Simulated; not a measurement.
# Si64O defect cell: relaxing the atoms and nudged elastic band, part 2 of 3

Aim: for Si64O defect cell, 3 runs in a chain (relaxing the atoms and nudged elastic band).

DFT r2SCAN, scalar-relativistic, plane waves, PAW. The steps go on from the part before.

### 4 Nudged elastic band

It takes the final geometry of step 2.

The input, input.yaml:

```yaml
crystal:
  lattice:
    - [10.862, 0.0, 0.0]
    - [0.0, 10.862, 0.0]
    - [0.0, 0.0, 10.862]
  atoms:
    - { symbol: Si, position: [-0.0002908789, 0.0003608853, 0.0003608853] }
    - { symbol: Si, position: [0.0026685998, 0.0033133757, 0.4992832711] }
    - { symbol: Si, position: [0.0026685998, 0.4992832711, 0.0033133757] }
    - { symbol: Si, position: [-0.0009910912, 0.5006204781, 0.5006204781] }
    - { symbol: Si, position: [0.5000785776, -0.0017254938, -0.0017254938] }
    - { symbol: Si, position: [0.4994953817, 0.0003813426, 0.499991519] }
    - { symbol: Si, position: [0.4994953817, 0.499991519, 0.0003813426] }
    - { symbol: Si, position: [0.4815546157, 0.4771452258, 0.4771452258] }
    - { symbol: Si, position: [-0.0018845711, 0.2497480013, 0.2497480013] }
    - { symbol: Si, position: [-0.0016304394, 0.2512642513, 0.7481686735] }
    - { symbol: Si, position: [-0.0016304394, 0.7481686735, 0.2512642513] }
    - { symbol: Si, position: [0.0027962725, 0.7521306175, 0.7521306175] }
    - { symbol: Si, position: [0.4959635914, 0.2399973939, 0.2399973939] }
    - { symbol: Si, position: [0.500470964, 0.2518891146, 0.7486635146] }
    - { symbol: Si, position: [0.500470964, 0.7486635146, 0.2518891146] }
    - { symbol: Si, position: [0.5000359515, 0.7534853071, 0.7534853071] }
    - { symbol: Si, position: [0.2484910086, -0.0023785641, 0.2490191933] }
    - { symbol: Si, position: [0.2510100595, 0.0007304662, 0.7493330366] }
    - { symbol: Si, position: [0.2464396564, 0.4977557672, 0.2470023629] }
    - { symbol: Si, position: [0.2495145294, 0.5001192206, 0.7491466325] }
    - { symbol: Si, position: [0.7493763649, 9.3701e-06, 0.2512809759] }
    - { symbol: Si, position: [0.7506202628, 0.0025339588, 0.7510466833] }
    - { symbol: Si, position: [0.7465450547, 0.4992578147, 0.251950313] }
    - { symbol: Si, position: [0.7598517887, 0.5042517066, 0.7616761607] }
    - { symbol: Si, position: [0.2484910086, 0.2490191933, -0.0023785641] }
    - { symbol: Si, position: [0.2464396564, 0.2470023629, 0.4977557672] }
    - { symbol: Si, position: [0.2510100595, 0.7493330366, 0.0007304662] }
    - { symbol: Si, position: [0.2495145294, 0.7491466325, 0.5001192206] }
    - { symbol: Si, position: [0.7493763649, 0.2512809759, 9.3701e-06] }
    - { symbol: Si, position: [0.7465450547, 0.251950313, 0.4992578147] }
    - { symbol: Si, position: [0.7506202628, 0.7510466833, 0.0025339588] }
    - { symbol: Si, position: [0.7598517887, 0.7616761607, 0.5042517066] }
    - { symbol: Si, position: [0.1244214294, 0.1250647697, 0.1250647697] }
    - { symbol: Si, position: [0.1248400169, 0.1255038843, 0.6251887159] }
    - { symbol: Si, position: [0.1248400169, 0.6251887159, 0.1255038843] }
    - { symbol: Si, position: [0.1242826487, 0.6254650632, 0.6254650632] }
    - { symbol: Si, position: [0.6259956091, 0.1204589745, 0.1204589745] }
    - { symbol: Si, position: [0.6245391291, 0.1254491775, 0.6248429198] }
    - { symbol: Si, position: [0.6245391291, 0.6248429198, 0.1254491775] }
    - { symbol: Si, position: [0.6493603032, 0.6450454359, 0.6450454359] }
    - { symbol: Si, position: [0.1224694842, 0.3746715168, 0.3746715168] }
    - { symbol: Si, position: [0.1239590064, 0.3752862811, 0.8738453611] }
    - { symbol: Si, position: [0.1239590064, 0.8738453611, 0.3752862811] }
    - { symbol: Si, position: [0.1275203385, 0.876566625, 0.876566625] }
    - { symbol: Si, position: [0.6192736568, 0.3617794705, 0.3617794705] }
    - { symbol: Si, position: [0.625391876, 0.3773702762, 0.8747965792] }
    - { symbol: Si, position: [0.625391876, 0.8747965792, 0.3773702762] }
    - { symbol: Si, position: [0.6267719155, 0.876092609, 0.876092609] }
    - { symbol: Si, position: [0.3730172277, 0.1223334917, 0.3734941535] }
    - { symbol: Si, position: [0.3764335056, 0.1255772201, 0.8739775194] }
    - { symbol: Si, position: [0.3683980394, 0.6235868673, 0.3698631254] }
    - { symbol: Si, position: [0.375333044, 0.6244446982, 0.8746620313] }
    - { symbol: Si, position: [0.8736329253, 0.1263116755, 0.3763906423] }
    - { symbol: Si, position: [0.8753555291, 0.1270544668, 0.8758038385] }
    - { symbol: Si, position: [0.8721125085, 0.6252457946, 0.3779077462] }
    - { symbol: Si, position: [0.8824882418, 0.6283693751, 0.8830180595] }
    - { symbol: Si, position: [0.3730172277, 0.3734941535, 0.1223334917] }
    - { symbol: Si, position: [0.3683980394, 0.3698631254, 0.6235868673] }
    - { symbol: Si, position: [0.3764335056, 0.8739775194, 0.1255772201] }
    - { symbol: Si, position: [0.375333044, 0.8746620313, 0.6244446982] }
    - { symbol: Si, position: [0.8736329253, 0.3763906423, 0.1263116755] }
    - { symbol: Si, position: [0.8721125085, 0.3779077462, 0.6252457946] }
    - { symbol: Si, position: [0.8753555291, 0.8758038385, 0.1270544668] }
    - { symbol: Si, position: [0.8824882418, 0.8830180595, 0.6283693751] }
    - { symbol: O, position: [0.5909845856, 0.5483035589, 0.5483035589] }
scf:
  occupations: { method: fixed }
output:
  forces: true
  stress: false
kpoints:
  mp_grid: { grid: [2, 2, 2], shift: [0.5, 0.5, 0.5] }
hamiltonian:
  xc: r2scan
neb:
  images: 7
  f_tol: 0.06
  max_iterations: 70
  final_atoms:
    - { symbol: Si, position: [-0.0002908727, -0.0003608842, -0.0003608842] }
    - { symbol: Si, position: [0.0026685916, -0.0033133719, 0.5007167276] }
    - { symbol: Si, position: [0.0026685916, 0.5007167276, -0.0033133719] }
    - { symbol: Si, position: [-0.0009910891, 0.4993795231, 0.4993795231] }
    - { symbol: Si, position: [0.5000785822, 0.0017254827, 0.0017254827] }
    - { symbol: Si, position: [0.4994953848, -0.0003813414, 0.5000084839] }
    - { symbol: Si, position: [0.4994953848, 0.5000084839, -0.0003813414] }
    - { symbol: Si, position: [0.4815545455, 0.5228547728, 0.5228547728] }
    - { symbol: Si, position: [0.0027962683, 0.2478693817, 0.2478693817] }
    - { symbol: Si, position: [-0.0016304225, 0.251831321, 0.7487357559] }
    - { symbol: Si, position: [-0.0016304225, 0.7487357559, 0.251831321] }
    - { symbol: Si, position: [-0.0018845728, 0.7502520005, 0.7502520005] }
    - { symbol: Si, position: [0.5000359573, 0.24651468, 0.24651468] }
    - { symbol: Si, position: [0.5004709619, 0.2513364877, 0.7481108925] }
    - { symbol: Si, position: [0.5004709619, 0.7481108925, 0.2513364877] }
    - { symbol: Si, position: [0.495963614, 0.7600025832, 0.7600025832] }
    - { symbol: Si, position: [0.2510100633, -0.0007304612, 0.2506669656] }
    - { symbol: Si, position: [0.2484910151, 0.002378562, 0.7509808103] }
    - { symbol: Si, position: [0.2495145252, 0.4998807788, 0.250853361] }
    - { symbol: Si, position: [0.2464396464, 0.5022442344, 0.7529976514] }
    - { symbol: Si, position: [0.7506202675, -0.0025339633, 0.2489533131] }
    - { symbol: Si, position: [0.7493763678, -9.3692e-06, 0.7487190268] }
    - { symbol: Si, position: [0.759851791, 0.4957483119, 0.2383238525] }
    - { symbol: Si, position: [0.7465450599, 0.5007421814, 0.7480496821] }
    - { symbol: Si, position: [0.2510100633, 0.2506669656, -0.0007304612] }
    - { symbol: Si, position: [0.2495145252, 0.250853361, 0.4998807788] }
    - { symbol: Si, position: [0.2484910151, 0.7509808103, 0.002378562] }
    - { symbol: Si, position: [0.2464396464, 0.7529976514, 0.5022442344] }
    - { symbol: Si, position: [0.7506202675, 0.2489533131, -0.0025339633] }
    - { symbol: Si, position: [0.759851791, 0.2383238525, 0.4957483119] }
    - { symbol: Si, position: [0.7493763678, 0.7487190268, -9.3692e-06] }
    - { symbol: Si, position: [0.7465450599, 0.7480496821, 0.5007421814] }
    - { symbol: Si, position: [0.1275203403, 0.1234333775, 0.1234333775] }
    - { symbol: Si, position: [0.1239590097, 0.1261546287, 0.624713718] }
    - { symbol: Si, position: [0.1239590097, 0.624713718, 0.1261546287] }
    - { symbol: Si, position: [0.1224694823, 0.6253284877, 0.6253284877] }
    - { symbol: Si, position: [0.6267719165, 0.1239073782, 0.1239073782] }
    - { symbol: Si, position: [0.6253918756, 0.12520342, 0.6226297324] }
    - { symbol: Si, position: [0.6253918756, 0.6226297324, 0.12520342] }
    - { symbol: Si, position: [0.6192736536, 0.6382204873, 0.6382204873] }
    - { symbol: Si, position: [0.1242826455, 0.3745349332, 0.3745349332] }
    - { symbol: Si, position: [0.1248400165, 0.3748112875, 0.8744961286] }
    - { symbol: Si, position: [0.1248400165, 0.8744961286, 0.3748112875] }
    - { symbol: Si, position: [0.1244214324, 0.8749352298, 0.8749352298] }
    - { symbol: Si, position: [0.6493603158, 0.3549545591, 0.3549545591] }
    - { symbol: Si, position: [0.6245391336, 0.3751570812, 0.8745508231] }
    - { symbol: Si, position: [0.6245391336, 0.8745508231, 0.3751570812] }
    - { symbol: Si, position: [0.6259956103, 0.8795410144, 0.8795410144] }
    - { symbol: Si, position: [0.3753330487, 0.1253379701, 0.3755553031] }
    - { symbol: Si, position: [0.3764335089, 0.1260224804, 0.8744227847] }
    - { symbol: Si, position: [0.3683980083, 0.630136901, 0.3764131208] }
    - { symbol: Si, position: [0.3730172336, 0.6265058492, 0.8776665068] }
    - { symbol: Si, position: [0.8824882321, 0.1169819482, 0.3716306295] }
    - { symbol: Si, position: [0.8753555373, 0.1241961608, 0.8729455328] }
    - { symbol: Si, position: [0.8721125324, 0.6220922672, 0.3747542027] }
    - { symbol: Si, position: [0.8736329226, 0.623609358, 0.8736883244] }
    - { symbol: Si, position: [0.3753330487, 0.3755553031, 0.1253379701] }
    - { symbol: Si, position: [0.3683980083, 0.3764131208, 0.630136901] }
    - { symbol: Si, position: [0.3764335089, 0.8744227847, 0.1260224804] }
    - { symbol: Si, position: [0.3730172336, 0.8776665068, 0.6265058492] }
    - { symbol: Si, position: [0.8824882321, 0.3716306295, 0.1169819482] }
    - { symbol: Si, position: [0.8721125324, 0.3747542027, 0.6220922672] }
    - { symbol: Si, position: [0.8753555373, 0.8729455328, 0.1241961608] }
    - { symbol: Si, position: [0.8736329226, 0.8736883244, 0.623609358] }
    - { symbol: O, position: [0.5909845481, 0.4516964408, 0.4516964408] }
```

Launch:

```
> dft run input.yaml --threads 8 --pin off --max-ram 18432MiB --backend cpu --events-out ev --progress --plain --runs-dir out
```

The program printed, cut to the lines that bear on the results:

```text
Warning: neb: disabling space-group detection — the band's intermediate images generally break the endpoint symmetry, so no spatial operation reduces the k-mesh or symmetrises the density, except that a semilocal band can use its path's symmetry ahead of convergence; time reversal is [...]
Warning: RAYON_NUM_THREADS=8 ignored (pool sized by the plan → 8); use --threads N
[...]
Pseudopotentials: kind: paw
Pseudopotential: Si, paw, valence charge 4, recommended cutoff 500 eV (meta_gga), Si.paw
Pseudopotential: O, paw, valence charge 6, recommended cutoff 500 eV (meta_gga), O.paw
[...]
Bands: 196, of which v1, the nominal top of the filled ones, is band 131 counted from 1 (130 counted from 0)
Symmetry: 1 space group operations
k-points: 4 of 8 (time reversal used)
[...]
SCF iter   1: F=-41468.656897 eV  HF=-41468.196638 eV  |F-HF|=4.60e-1  |Δ(HF+E_count)|=         —  Δρ=3.77e-3  dr2=1.82e-1  dr2_τ=5.63e-1  ethr=1.77e-3  ⟨swp⟩=5.0  Hψ=2786  notcnv=0  defer=248
[...]
NSCF: frozen V_eff on 4 k-points
NEB image 8
[...]
SCF iter   3: F=-41468.734753 eV  HF=-41468.740100 eV  |F-HF|=5.35e-3  |Δ(HF+E_count)|=   7.05e-3  Δρ=8.16e-4  dr2=7.04e-3  dr2_τ=1.30e-3  ethr=2.08e-5  ⟨swp⟩=2.0  Hψ=1097  notcnv=0  defer=251
```

### 5 More of the same log

The log, continued, cut to the lines that bear on the results:

```text
SCF iter   4: F=-41468.738236 eV  HF=-41468.738392 eV  |F-HF|=1.56e-4  |Δ(HF+E_count)|=   1.71e-3  Δρ=1.73e-4  dr2=3.68e-4  dr2_τ=3.09e-5  ethr=2.69e-6  ⟨swp⟩=2.0  Hψ=1094  notcnv=0  defer=251
[...]
NSCF: frozen V_eff on 4 k-points
NEB end point (image 0): max|allowed force component| = 4.649e-3 eV/Å (the criterion of neb.relax_end_points is 1.200e-2)
[...]
NEB image 2
[...]
NEB image 3
[...]
NEB image 4
[...]
NEB image 5
[...]
NEB image 6
[...]
NEB image 7
[...]
SCF iter   8: F=-41467.717799 eV  HF=-41467.717799 eV  |F-HF|=2.74e-9  |Δ(HF+E_count)|=   2.76e-8  Δρ=4.37e-7  dr2=5.56e-9  dr2_τ=2.11e-10  ethr=3.82e-11  ⟨swp⟩=4.0  Hψ=1616  notcnv=0
[...]
NEB iter   1: max|band force component| = 5.399e1 eV/Å  barrier→ = 10.5428 eV  barrier← = 10.5428 eV  Δτ_max = 0.2000 Å  (70 SCF iters)
[... from here on, the SCF cycles and remarks between the steps are left out ...]
```

### 6 The log goes on

Output, continued, cut to the lines that bear on the results:

```text
NEB iter   2: max|band force component| = 1.516e1 eV/Å  barrier→ = 4.3346 eV  barrier← = 4.3346 eV  Δτ_max = 0.0890 Å  (56 SCF iters)
[...]
NEB iter   4: max|band force component| = 3.207e0 eV/Å  barrier→ = 2.7573 eV  barrier← = 2.7573 eV  Δτ_max = 0.1047 Å  (48 SCF iters)
[...]
NEB iter   6: max|band force component| = 5.585e-1 eV/Å  barrier→ = 2.5009 eV  barrier← = 2.5009 eV  Δτ_max = 0.0258 Å  (45 SCF iters)
[...]
NEB iter   8: max|band force component| = 9.291e-2 eV/Å  barrier→ = 2.4887 eV  barrier← = 2.4887 eV  CI = image 4  Δτ_max = 0.0072 Å  (42 SCF iters)
[...]
WARN: NEB: the barrier is in doubt: a check of the path was left unfinished. Check it with more images (neb.images), a lower neb.f_tol or relaxed end points, with more memory where climbing_image_order says no_room, or from a path moved off its symmetry (neb.initial_path) where it says [...]
    - { symbol: Si, position: [0.37544300345723663, 0.8753761557932525, 0.12462372735307549] }
    - { symbol: Si, position: [0.37591271243392704, 0.8733998284345101, 0.6242192361710314] }
    - { symbol: Si, position: [0.8755776545755823, 0.374297493545263, 0.12376348443951973] }
    - { symbol: Si, position: [0.876478805659639, 0.3734873404974076, 0.6265125569117633] }
    - { symbol: Si, position: [0.8741775206866478, 0.875575653144055, 0.12442450131624781] }
    - { symbol: Si, position: [0.875576799174683, 0.8762359728338139, 0.6257023625750182] }
    - { symbol: O, position: [0.6178489047599279, 0.5000012444499894, 0.5000012444499897] }
```

It took 29 min on 8 threads of Intel Xeon Platinum 8488C (Sapphire Rapids), shared host; peak memory 9.8 GiB.

[end of part 2 of 3]
